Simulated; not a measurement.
# K started in the widest void in diamond Si, 65 atoms, charge +1, part 4 of 4

unnamed code, PAW.

**5. Single point with HSE06**

File in.yaml:

```yaml
crystal:
  lattice:
    - [10.865579, 0.000000, 0.000000]
    - [0.000000, 10.865579, 0.000000]
    - [0.000000, 0.000000, 10.865579]
  atoms:
    - { symbol: Si, position: [0.004298, 0.004126, 0.004115] }
    - { symbol: Si, position: [0.997403, 0.997231, 0.500671] }
    - { symbol: Si, position: [0.997403, 0.500683, 0.997220] }
    - { symbol: Si, position: [0.986361, 0.510053, 0.510042] }
    - { symbol: Si, position: [0.500854, 0.997231, 0.997219] }
    - { symbol: Si, position: [0.510225, 0.986190, 0.510043] }
    - { symbol: Si, position: [0.510225, 0.510053, 0.986180] }
    - { symbol: Si, position: [0.495073, 0.494901, 0.494890] }
    - { symbol: Si, position: [0.130134, 0.129963, 0.129952] }
    - { symbol: Si, position: [0.114984, 0.114812, 0.638663] }
    - { symbol: Si, position: [0.114983, 0.638675, 0.114801] }
    - { symbol: Si, position: [0.124354, 0.627634, 0.627623] }
    - { symbol: Si, position: [0.638846, 0.114811, 0.114801] }
    - { symbol: Si, position: [0.627806, 0.124182, 0.627623] }
    - { symbol: Si, position: [0.627806, 0.627634, 0.124171] }
    - { symbol: Si, position: [0.620910, 0.620737, 0.620727] }
    - { symbol: Si, position: [0.253284, 0.253109, 0.999237] }
    - { symbol: Si, position: [0.237558, 0.237373, 0.521426] }
    - { symbol: Si, position: [0.251948, 0.753802, 0.997268] }
    - { symbol: Si, position: [0.248898, 0.749098, 0.499608] }
    - { symbol: Si, position: [0.753982, 0.251768, 0.997269] }
    - { symbol: Si, position: [0.749273, 0.248723, 0.499608] }
    - { symbol: Si, position: [0.752427, 0.752253, 0.999556] }
    - { symbol: Si, position: [0.747835, 0.747655, 0.499708] }
    - { symbol: Si, position: [0.387649, 0.387488, 0.103411] }
    - { symbol: Si, position: [0.371922, 0.371752, 0.625603] }
    - { symbol: Si, position: [0.376309, 0.875765, 0.125231] }
    - { symbol: Si, position: [0.373259, 0.871061, 0.627572] }
    - { symbol: Si, position: [0.875935, 0.376140, 0.125232] }
    - { symbol: Si, position: [0.871224, 0.373095, 0.627572] }
    - { symbol: Si, position: [0.877372, 0.877208, 0.125133] }
    - { symbol: Si, position: [0.872781, 0.872611, 0.625283] }
    - { symbol: Si, position: [0.253281, 0.999248, 0.253101] }
    - { symbol: Si, position: [0.251940, 0.997278, 0.753799] }
    - { symbol: Si, position: [0.237545, 0.521437, 0.237374] }
    - { symbol: Si, position: [0.248895, 0.499619, 0.749090] }
    - { symbol: Si, position: [0.753974, 0.997278, 0.251765] }
    - { symbol: Si, position: [0.752425, 0.999567, 0.752244] }
    - { symbol: Si, position: [0.749270, 0.499620, 0.248715] }
    - { symbol: Si, position: [0.747827, 0.499718, 0.747652] }
    - { symbol: Si, position: [0.387661, 0.103423, 0.387466] }
    - { symbol: Si, position: [0.376311, 0.125242, 0.875751] }
    - { symbol: Si, position: [0.371924, 0.625614, 0.371737] }
    - { symbol: Si, position: [0.373267, 0.627582, 0.871042] }
    - { symbol: Si, position: [0.875937, 0.125242, 0.376125] }
    - { symbol: Si, position: [0.877380, 0.125144, 0.877190] }
    - { symbol: Si, position: [0.871232, 0.627583, 0.373077] }
    - { symbol: Si, position: [0.872783, 0.625294, 0.872597] }
    - { symbol: Si, position: [0.999421, 0.253113, 0.253099] }
    - { symbol: Si, position: [0.997450, 0.251776, 0.753791] }
    - { symbol: Si, position: [0.997450, 0.753810, 0.251757] }
    - { symbol: Si, position: [0.999740, 0.752256, 0.752242] }
    - { symbol: Si, position: [0.521608, 0.237384, 0.237362] }
    - { symbol: Si, position: [0.499793, 0.248727, 0.749088] }
    - { symbol: Si, position: [0.499792, 0.749102, 0.248712] }
    - { symbol: Si, position: [0.499889, 0.747662, 0.747644] }
    - { symbol: Si, position: [0.103595, 0.387478, 0.387480] }
    - { symbol: Si, position: [0.125413, 0.376137, 0.875754] }
    - { symbol: Si, position: [0.125414, 0.875762, 0.376128] }
    - { symbol: Si, position: [0.125316, 0.877200, 0.877198] }
    - { symbol: Si, position: [0.625785, 0.371749, 0.371741] }
    - { symbol: Si, position: [0.627755, 0.373088, 0.871052] }
    - { symbol: Si, position: [0.627755, 0.871053, 0.373085] }
    - { symbol: Si, position: [0.625466, 0.872608, 0.872600] }
    - { symbol: K, position: [0.312600, 0.312429, 0.312417] }
  symmetry: { detect: false }
kpoints:
  mp_grid: { grid: [1, 1, 1], shift: [0.25, 0.25, 0.25] }
hamiltonian:
  xc: hse06
total_charge: 1
scf:
  occupations: { method: fermi_dirac, width: 0.01 }
output:
  forces: true
  eigenvalues: true
  populations: true
  charged_corrections: { epsilon: 11.7 }
  eigenstates: { kpoints: [[0.25, 0.25, 0.25]], e_range: [-6.0, 6.0], localisation: true }
  write_density: true
  write_potential: true
  elf: true
  volumetric_format: npy
```

On the command line:

```bash
$ dft run in.yaml --threads 4 --pin off --max-ram 38950MiB --runs-dir r --events-out ev --progress --plain --backend cuda --devices 0, --max-vram 37GiB
```

The log of the run:

```text
Pseudopotentials: kind: paw
Functional definition: HSE06
  parameter a = 0.25
  parameter omega = 0.11/bohr
  exchange = pbe_x - a*pbe_x_sr(omega) + a*exact_x_sr(omega)
  correlation = pbe_c
Crystal: 65 atoms, lattice volume = 1282.799 Å³
Basis set: ecut = 420 eV, 25173 PW (Γ), exchange–correlation on 150×150×150 points (8 copies of the dense FFT grid, shifted against one another)
Bands: 197, of which v1, the nominal top of the filled ones, is band 132 counted from 1 (131 counted from 0)
Symmetry: 1 space group operations
k-points: 1
Non-local potential: Si, projectors of the file, l = 0: 2, l = 1: 2, l = 2: 2
Non-local potential: K, projectors of the file, l = 0: 3, l = 1: 2, l = 2: 2
PAW form: soft (Blöchl's): semilocal exchange-correlation on the pseudo side does not see the compensation charge
PAW frozen core: Si, regenerated for the run's functional, and the local potential with it (the file was generated under x = pbe(κ = 0.804, μ = 0.2195149727645171), c = pbe(β = 0.06672455060314922))
PAW frozen core: K, regenerated for the run's functional, and the local potential with it (the file was generated under x = pbe(κ = 0.804, μ = 0.2195149727645171), c = pbe(β = 0.06672455060314922))
PAW one-centre angular grid: Si, 110 points (default); XC on 64 Gauss nodes
PAW one-centre angular grid: K, 110 points (default); XC on 64 Gauss nodes
Initial density: superposition of atomic densities (neutral atoms scaled as one to the charged cell's electrons: chi_scale 0, normalization atom), corrected by the library's trained network
Initial wavefunctions: pseudopotential atomic-orbital guess
Functional: x = pbe(κ = 0.804, μ = 0.2195149727645171), c = pbe(β = 0.06672455060314922), warm-up for x = pbe(κ = 0.804, μ = 0.2195149727645171) + 0.25 (exact − pbe) at short range (hse, ω = 0.20786987370883472 Å⁻¹), c = pbe(β = 0.06672455060314922); HSE06 as pw.x's `hse` composes it (authors' and Libxc's form: `xc: wpbeh`)
SCF iter   1: F=—  HF=-42230.177480 eV  |F-HF|=—  |Δ(HF+E_count)|=         —  Δρ=3.12e-3  dr2=2.94e-1  ethr=1.77e-3  ⟨swp⟩=14.0  Hψ=1186  notcnv=0
preconditioner: auto → none  [insulator: Δε(μ)=1.010 eV  Ē_g=8.035 eV  σ=0.010 eV  W_gap=1.00  n_scr=202 (ndim 8)  ℏωp=16.8 eV  f_vac=0.000  D(μ)=0.00/eV (n_scr^D=0)]
SCF iter   2: F=—  HF=-42230.159895 eV  |F-HF|=—  |Δ(HF+E_count)|=   1.76e-2  Δρ=1.70e-3  dr2=1.18e-1  ethr=1.11e-4  ⟨swp⟩=9.0  Hψ=627  notcnv=0
iter 3 solved again at ethr=4.11e-6 eV; its pass at ethr=4.46e-5 eV (dr2=1.09e-2 eV) is discarded
SCF iter   3: F=—  HF=-42230.142419 eV  |F-HF|=—  |Δ(HF+E_count)|=   1.75e-2  Δρ=9.25e-4  dr2=1.09e-2  ethr=4.11e-6  ⟨swp⟩=7.0  Hψ=972  notcnv=0  defer=2
SCF iter   4: F=—  HF=-42230.142629 eV  |F-HF|=—  |Δ(HF+E_count)|=   2.10e-4  Δρ=2.37e-4  dr2=1.62e-3  ethr=4.11e-6  ⟨swp⟩=6.0  Hψ=456  notcnv=0  defer=2
SCF iter   5: F=-42230.142509 eV  HF=-42230.142504 eV  |F-HF|=5.36e-6  |Δ(HF+E_count)|=   1.26e-4  Δρ=4.79e-5  dr2=3.46e-5  ethr=6.13e-7  ⟨swp⟩=4.0  Hψ=355  notcnv=0
SCF 1 stopped early in 5 iterations: F = -42230.142509 eV  dr2 = 3.46e-5
Initial density: handed on by an earlier stage of this run
Initial wavefunctions: those handed on with the density
Functional: x = pbe(κ = 0.804, μ = 0.2195149727645171) + 0.25 (exact − pbe) at short range (hse, ω = 0.20786987370883472 Å⁻¹), c = pbe(β = 0.06672455060314922); HSE06 as pw.x's `hse` composes it (authors' and Libxc's form: `xc: wpbeh`)
Exchange kernel: α = 0.2500, screened, ω = 0.2079 Å⁻¹, Wigner–Seitz truncation, v(0) = 943.1428 eV·Å³, q-mesh 1×1×1, nearest image of the exchange supercell L = 10.87 Å, pair-density grid 48×48×48, without the augmentation charges, whose exchange is taken in its separable form (sized by the pseudopotential files, 75×75×75 at the most)
Frozen-core exchange: fock
SCF iter   1: F=—  HF=-42262.201568 eV  |F-HF|=—  |Δ(HF+E_count)|=         —  Δρ=2.98e-3  dr2=9.18e-2  ethr=1.31e-7  ⟨swp⟩=12.0  Hψ=1340  notcnv=0
preconditioner: auto → none  [insulator: Δε(μ)=1.618 eV  Ē_g=9.288 eV  σ=0.010 eV  W_gap=1.00  n_scr=202 (ndim 8)  ℏωp=16.8 eV  f_vac=0.000  D(μ)=0.00/eV (n_scr^D=0)]
SCF iter   2: F=—  HF=-42262.165631 eV  |F-HF|=—  |Δ(HF+E_count)|=   3.59e-2  Δρ=1.37e-3  dr2=2.63e-2  ethr=1.31e-7  ⟨swp⟩=5.0  Hψ=762  notcnv=0
SCF iter   3: F=—  HF=-42262.262780 eV  |F-HF|=—  |Δ(HF+E_count)|=   9.71e-2  Δρ=5.45e-4  dr2=5.14e-3  ethr=1.31e-7  ⟨swp⟩=6.0  Hψ=877  notcnv=0
SCF iter   4: F=—  HF=-42262.262645 eV  |F-HF|=—  |Δ(HF+E_count)|=   1.36e-4  Δρ=2.17e-4  dr2=6.51e-3  ethr=1.31e-7  ⟨swp⟩=5.0  Hψ=756  notcnv=0
SCF iter   5: F=—  HF=-42262.261467 eV  |F-HF|=—  |Δ(HF+E_count)|=   1.18e-3  Δρ=6.23e-5  dr2=8.06e-4  ethr=1.31e-7  ⟨swp⟩=5.0  Hψ=620  notcnv=0
SCF iter   6: F=—  HF=-42262.264314 eV  |F-HF|=—  |Δ(HF+E_count)|=   2.85e-3  Δρ=1.22e-4  dr2=3.05e-4  ethr=1.31e-7  ⟨swp⟩=5.0  Hψ=610  notcnv=0
SCF iter   7: F=-42262.264213 eV  HF=-42262.264234 eV  |F-HF|=2.10e-5  |Δ(HF+E_count)|=   8.02e-5  Δρ=3.87e-5  dr2=4.33e-5  ethr=1.10e-7  ⟨swp⟩=3.0  Hψ=340  notcnv=0
SCF 2 stopped early in 7 iterations: F = -42262.264213 eV  dr2 = 4.33e-5
  Residual-converged pass: ⟨swp⟩=5.0  Hψ=607  notcnv=0  max |occ|·‖R‖ = 5.6e-6 eV (tolerance 6.7e-6 eV)  dr2=4.30e-5  dr2_onsite=2.12e-7  max |Δocc| = 0.0e0
hybrid outer 1: dexx = +1.234e-1 eV, tail = 1.06e-4 eV
SCF iter   1: F=—  HF=-42262.262812 eV  |F-HF|=—  |Δ(HF+E_count)|=         —  Δρ=2.34e-5  dr2=2.13e-5  ethr=2.01e-7  ⟨swp⟩=6.0  Hψ=522  notcnv=0
preconditioner: auto → none  [insulator: Δε(μ)=1.654 eV  Ē_g=9.304 eV  σ=0.010 eV  W_gap=1.00  n_scr=202 (ndim 8)  ℏωp=16.8 eV  f_vac=0.000  D(μ)=0.00/eV (n_scr^D=0)]
SCF iter   2: F=—  HF=-42262.262807 eV  |F-HF|=—  |Δ(HF+E_count)|=   4.60e-6  Δρ=3.73e-6  dr2=9.68e-7  ethr=7.67e-9  ⟨swp⟩=3.0  Hψ=369  notcnv=0
SCF iter   3: F=—  HF=-42262.262809 eV  |F-HF|=—  |Δ(HF+E_count)|=   1.79e-6  Δρ=3.84e-6  dr2=4.85e-7  ethr=2.82e-10  ⟨swp⟩=6.0  Hψ=554  notcnv=0
SCF iter   4: F=—  HF=-42262.262809 eV  |F-HF|=—  |Δ(HF+E_count)|=   1.04e-7  Δρ=1.87e-6  dr2=8.23e-8  ethr=1.76e-10  ⟨swp⟩=3.0  Hψ=372  notcnv=0
SCF iter   5: F=—  HF=-42262.262809 eV  |F-HF|=—  |Δ(HF+E_count)|=   6.77e-9  Δρ=1.15e-6  dr2=3.24e-8  ethr=2.36e-11  ⟨swp⟩=4.0  Hψ=461  notcnv=0
SCF iter   6: F=-42262.262809 eV  HF=-42262.262809 eV  |F-HF|=2.06e-8  |Δ(HF+E_count)|=   7.68e-8  Δρ=6.78e-7  dr2=2.33e-8  ethr=8.44e-12  ⟨swp⟩=7.0  Hψ=538  notcnv=0
SCF 3 converged in 6 iterations: F = -42262.262809 eV  dr2 = 2.33e-8
  Residual-converged pass: ⟨swp⟩=2.0  Hψ=328  notcnv=0  max |occ|·‖R‖ = 2.3e-6 eV (tolerance 2.5e-6 eV)  dr2=2.33e-8  dr2_onsite=1.72e-10  max |Δocc| = 0.0e0
[... from here the SCF cycle lines were not kept, up to the last twenty ...]
hybrid outer 2: dexx = +2.227e-6 eV, tail = 4.78e-8 eV, Δε = 9.22e-4 eV (about 3.24e-5 eV left of the loop's levels), ΔF = 2.36e-3 eV/Å (tail 3.76e-4)
NSCF: frozen V_eff on 1 k-points
hybrid SCF converged: 2 outer / 13 inner (+5 warm-up), last move |dexx| = 2.23e-6 eV, tail = 4.78e-8 eV
Stability not checked: this state was not tested for a lower state beside it, because the functional holds exact exchange (a hybrid, or Hartree-Fock), whose exchange loop this test does not read (fock_operator; see scf.lower_state_search)
Free energy (F): -42262.262809 eV
Harris-Foulkes:  -42262.262809 eV  (|F-HF|=2.06e-8)
Internal energy: -42262.262809 eV  (E = F + TS)
E sigma→0 (E₀):  -42262.262809 eV
Fermi energy:    6.556617 eV
--- Per-component energies (eV) ---
  E_band       = 19.466456
  E_kinetic    = 2852.098402
  E_local      = -2472.541570  (includes V_loc(G=0)·N_el)
  E_nonlocal   = 1637.138839
  E_hartree    = 789.920253
  E_xc         = -2987.411057
  E_vxc        = -2574.711794  (∫ρ·V_xc dr)
  E_exx        = -380.972511  (= α·E_x^exact, valence–valence)
  E_paw        = -33924.168764  (= ΣΔE_a)
  E_vpaw       = -240.412848  (= ΣTr[D̂ρ^β])
  E_aug_tail   = 0.000385  (compensation charges beyond the density's cutoff)
  E_ewald      = -7772.402213
  E_core_change = -3.924573  (= ΣΔE_core)
  E_smearing   = -0.000000  (= −TS)
  E_closure    = -0.000000  (closes the sum)
  E_deformation_potential = 12.865117  (in the stress; not in F)
  Σ components = -42262.262809   (vs F -42262.262809, Δ=0.00e0)
--- Forces (eV/Å), atoms counted from 1 ---
  atom   1  Si    -0.00890918    -0.00887539    -0.00881947
  atom   2  Si    -0.00658215    -0.00658690     0.01863191
  atom   3  Si    -0.00666091     0.01862332    -0.00657916
  atom   4  Si     0.04480543    -0.02726505    -0.02721528
  atom   5  Si     0.01867593    -0.00662032    -0.00653117
  atom   6  Si    -0.02742785     0.04485911    -0.02744385
  atom   7  Si    -0.02738938    -0.02732723     0.04476807
  atom   8  Si    -0.00673023    -0.00664400    -0.00675420
  atom   9  Si     0.00665817     0.00654960     0.00655485
  atom  10  Si     0.02725543     0.02729796    -0.04476220
  atom  11  Si     0.02742733    -0.04488258     0.02727965
  atom  12  Si    -0.01870563     0.00653678     0.00653565
  atom  13  Si    -0.04482146     0.02727795     0.02730734
  atom  14  Si     0.00661622    -0.01865018     0.00658696
  atom  15  Si     0.00656124     0.00664083    -0.01866634
  atom  16  Si     0.00879699     0.00895912     0.00887787
  atom  17  Si    -0.00462509    -0.00436978    -0.04203062
  atom  18  Si     0.01474143     0.01496187    -0.00930593
  atom  19  Si    -0.04274347     0.00068137     0.00644657
  atom  20  Si    -0.00378032     0.00011110     0.00290795
  atom  21  Si     0.00069074    -0.04258958     0.00641746
  atom  22  Si    -0.00002140    -0.00372342     0.00289181
  atom  23  Si    -0.01459291    -0.01464673     0.00068190
  atom  24  Si    -0.01313944    -0.01295403    -0.01684511
  atom  25  Si    -0.01469478    -0.01483143     0.00961403
  atom  26  Si     0.00461705     0.00452176     0.04189152
  atom  27  Si     0.00378609    -0.00004957    -0.00290932
  atom  28  Si     0.04277355    -0.00087725    -0.00643165
  atom  29  Si    -0.00009247     0.00374415    -0.00292852
  atom  30  Si    -0.00062822     0.04259209    -0.00639308
  atom  31  Si     0.01307409     0.01293664     0.01683261
  atom  32  Si     0.01456864     0.01451150    -0.00057612
  atom  33  Si    -0.00435785    -0.04195140    -0.00451482
  atom  34  Si    -0.04268186     0.00648228     0.00065953
  atom  35  Si     0.01484348    -0.00927115     0.01467684
  atom  36  Si    -0.00372511     0.00288734     0.00000039
  atom  37  Si     0.00072133     0.00649266    -0.04275391
  atom  38  Si    -0.01458196     0.00069233    -0.01458047
  atom  39  Si     0.00007761     0.00280499    -0.00372105
  atom  40  Si    -0.01300676    -0.01688889    -0.01300287
  atom  41  Si    -0.01486323     0.00947919    -0.01465807
  atom  42  Si     0.00382169    -0.00280896    -0.00014148
  atom  43  Si     0.00460452     0.04186355     0.00475254
  atom  44  Si     0.04255508    -0.00633648    -0.00061835
  atom  45  Si    -0.00009575    -0.00285360     0.00384296
  atom  46  Si     0.01288512     0.01687912     0.01297970
  atom  47  Si    -0.00072331    -0.00637259     0.04268085
  atom  48  Si     0.01449734    -0.00051593     0.01457720
  atom  49  Si    -0.04201915    -0.00451247    -0.00432981
  atom  50  Si     0.00647230    -0.04281194     0.00073818
  atom  51  Si     0.00637728     0.00063006    -0.04251994
  atom  52  Si     0.00061341    -0.01473750    -0.01457487
  atom  53  Si    -0.00927042     0.01479885     0.01495973
  atom  54  Si     0.00277412    -0.00387884     0.00012696
  atom  55  Si     0.00289206    -0.00007137    -0.00367151
  atom  56  Si    -0.01670238    -0.01304109    -0.01297123
  atom  57  Si     0.00963133    -0.01480244    -0.01502020
  atom  58  Si    -0.00276858     0.00374920    -0.00011720
  atom  59  Si    -0.00289314    -0.00003898     0.00378439
  atom  60  Si     0.01692453     0.01312430     0.01286906
  atom  61  Si     0.04191544     0.00463135     0.00445578
  atom  62  Si    -0.00628935     0.04274551    -0.00091215
  atom  63  Si    -0.00635387    -0.00067346     0.04262904
  atom  64  Si    -0.00065725     0.01458480     0.01436572
  atom  65  K     -0.00014827    -0.00021568    -0.00005454
  max |Σ_I F_I| component: 2.95e-5 eV/Å
--- Charged-cell corrections in eV (Makov–Payne, q = +1.000 e, ε = 11.700) ---
  F (periodic)     = -42262.262809  (uncorrected; the corrections below are reported, never added to it)
  E_corr1          = +0.160690  (monopole, q²α_M/2εL)
  F Makov-Payne    = -42262.102119  (F + E_corr1; no measured alignment; for a localised charge, not one spread in a band: unchecked)
--- Band table (eV) ---
  k-point 0: bands = [... 120 lower levels ..., "4.7527", "4.7527", "4.7959", "4.8013", "4.8013", "4.8470", "4.8471", "5.2682", "5.3392", "5.3392", "5.7297", "5.7297", "7.3835", "7.3835", "7.6398", "7.9768", "7.9972", "7.9972", "8.3191", "8.5374", "8.5374", "8.6291", "8.6291", "8.6327", ... 53 higher levels ...]
--- Löwdin populations: 65 sites ---
  site symbol       q [e]
     0     Si      3.9463
     1     Si      3.9462
[... 5 atoms left out ...]
     7     Si      3.9740
[... 9 atoms left out ...]
    17     Si      4.0078
[... 6 atoms left out ...]
    24     Si      4.0078
    25     Si      3.9573
[... 8 atoms left out ...]
    34     Si      4.0078
[... 5 atoms left out ...]
    40     Si      4.0078
[... 11 atoms left out ...]
    52     Si      4.0078
[... 7 atoms left out ...]
    60     Si      3.9573
[... 3 atoms left out ...]
    64      K      8.1307
  spilling = 0.010088 (of n_electrons = 264.000000)
```

Run time: 59 s. Hardware: 1 × NVIDIA H100 80GB HBM3 with 4 threads of AMD EPYC 7R13, shared host; peak host memory 2.9 GiB.

At the single k point (¼, ¼, ¼) the filled levels end at 5.730 eV and the empty ones begin at 7.384 eV, a spacing of 1.65 eV.

Frontier states and how far they spread:

```tsv
level (eV)	spin	filling	atoms sharing it	main element	its share	largest atom
-0.46	both	2.00	55.9	Si	1.00	–
-0.39	both	2.00	50.9	Si	0.98	–
-0.39	both	2.00	50.9	Si	0.98	–
0.00	both	2.00	64.0	Si	0.99	–
0.00	both	2.00	64.0	Si	0.99	–
1.65	both	0.00	50.7	Si	0.98	–
1.65	both	0.00	50.7	Si	0.98	–
1.91	both	0.00	61.1	Si	0.99	–
```

Density in a lattice plane of the grid's cell (edges 10.87 and 10.87 Å, at 0.312 of the third edge), which holds K.

Values in e/Å³, 12 rows by 12 columns:
```
0.09 0.27 0.54 0.33 0.11 0.05 0.08 0.26 0.54 0.34 0.11 0.05
0.33 0.53 0.27 0.09 0.04 0.09 0.30 0.53 0.28 0.10 0.04 0.11
0.34 0.30 0.09 0.04 0.09 0.31 0.35 0.32 0.10 0.05 0.10 0.34
0.29 0.09 0.05 0.12 0.30 0.55 0.31 0.09 0.04 0.10 0.28 0.54
0.08 0.04 0.12 0.37 0.53 0.27 0.09 0.04 0.09 0.32 0.53 0.26
0.05 0.11 0.33 0.37 0.24 0.09 0.05 0.09 0.31 0.35 0.30 0.08
0.12 0.30 0.40 0.25 0.24 0.05 0.09 0.27 0.55 0.31 0.09 0.05
0.38 0.49 0.20 1.61 3.94 0.24 0.23 0.53 0.30 0.09 0.04 0.11
0.34 0.28 0.07 0.52 1.63 0.25 0.37 0.37 0.12 0.04 0.09 0.32
0.31 0.10 0.04 0.07 0.20 0.40 0.33 0.12 0.05 0.09 0.27 0.54
0.09 0.04 0.10 0.28 0.49 0.30 0.11 0.04 0.09 0.30 0.53 0.27
0.04 0.08 0.31 0.34 0.38 0.12 0.05 0.08 0.29 0.34 0.33 0.09
```
Columns run along the first of these edges and rows up along the second, over one cell in 12 and 12 even steps from the bottom left corner. Atoms in the plane (fractional): K at (0.31, 0.31).

ELF in the same plane.

Values, 12 rows by 12 columns:
```
0.24 0.49 0.94 0.79 0.27 0.05 0.21 0.50 0.94 0.81 0.27 0.05
0.79 0.93 0.49 0.21 0.03 0.23 0.77 0.92 0.48 0.25 0.04 0.27
0.47 0.78 0.22 0.06 0.21 0.79 0.50 0.79 0.27 0.06 0.25 0.81
0.78 0.21 0.05 0.34 0.50 0.94 0.79 0.23 0.04 0.26 0.48 0.94
0.20 0.04 0.29 0.83 0.91 0.47 0.21 0.03 0.23 0.79 0.92 0.50
0.06 0.33 0.87 0.64 0.67 0.23 0.07 0.21 0.79 0.50 0.77 0.21
0.36 0.56 0.90 0.19 0.22 0.02 0.23 0.47 0.94 0.79 0.23 0.05
0.84 0.91 0.31 0.85 0.77 0.22 0.67 0.91 0.50 0.22 0.03 0.26
0.45 0.70 0.10 0.69 0.85 0.19 0.64 0.84 0.35 0.06 0.21 0.79
0.79 0.26 0.06 0.10 0.31 0.90 0.87 0.29 0.05 0.21 0.49 0.94
0.21 0.03 0.26 0.69 0.91 0.56 0.33 0.04 0.21 0.77 0.93 0.49
0.05 0.21 0.79 0.45 0.84 0.36 0.06 0.19 0.78 0.47 0.79 0.24
```
Columns run along the first of these edges and rows up along the second, over one cell in 12 and 12 even steps from the bottom left corner. Atoms in the plane (fractional): K at (0.31, 0.31).

Both are smooth fields of the valence electrons: close to the nuclei they are not physical.

The highest ELF values outside the cores: 0.96 on the Si–Si line, 1.1 Å from Si.

**6. Summary of results**

This closing draws on all 4 parts.

```
                   level         time  top filled to lowest empty (eV)
      PBEsol, relaxation  9.2 s (GPU)                             1.02
                   HSE06   40 s (GPU)                             1.76
HSE06, at the band's top   59 s (GPU)                             1.65
```

| quantity | value |
| --- | --- |
| relaxation | 4 recorded steps, 2.17 eV gained |
| largest shift | 0.24 Å (Si35) |
| barrier forwards, backwards | 1.36, 1.36 eV |
| jump | K by 2.36 Å |
| band iterations | 4 |
| top less start by HSE06 | 1.52 eV |

**In words.** Relaxation gains 2.17 eV, with shifts up to 0.24 Å (Si35). The PBEsol barrier is 1.36 eV forwards and 1.36 eV back, about 53 times kT at 300 K, without charge corrections. The cell's size and k points aren't converged for it. The top is a first-order saddle. On the same two geometries HSE06 gives 1.52 eV. At the same k points, PBEsol gives a spacing 0.74 eV smaller than the 1.76 eV of HSE06. In a defect cell this spacing can involve defect levels, so it need not be the gap.
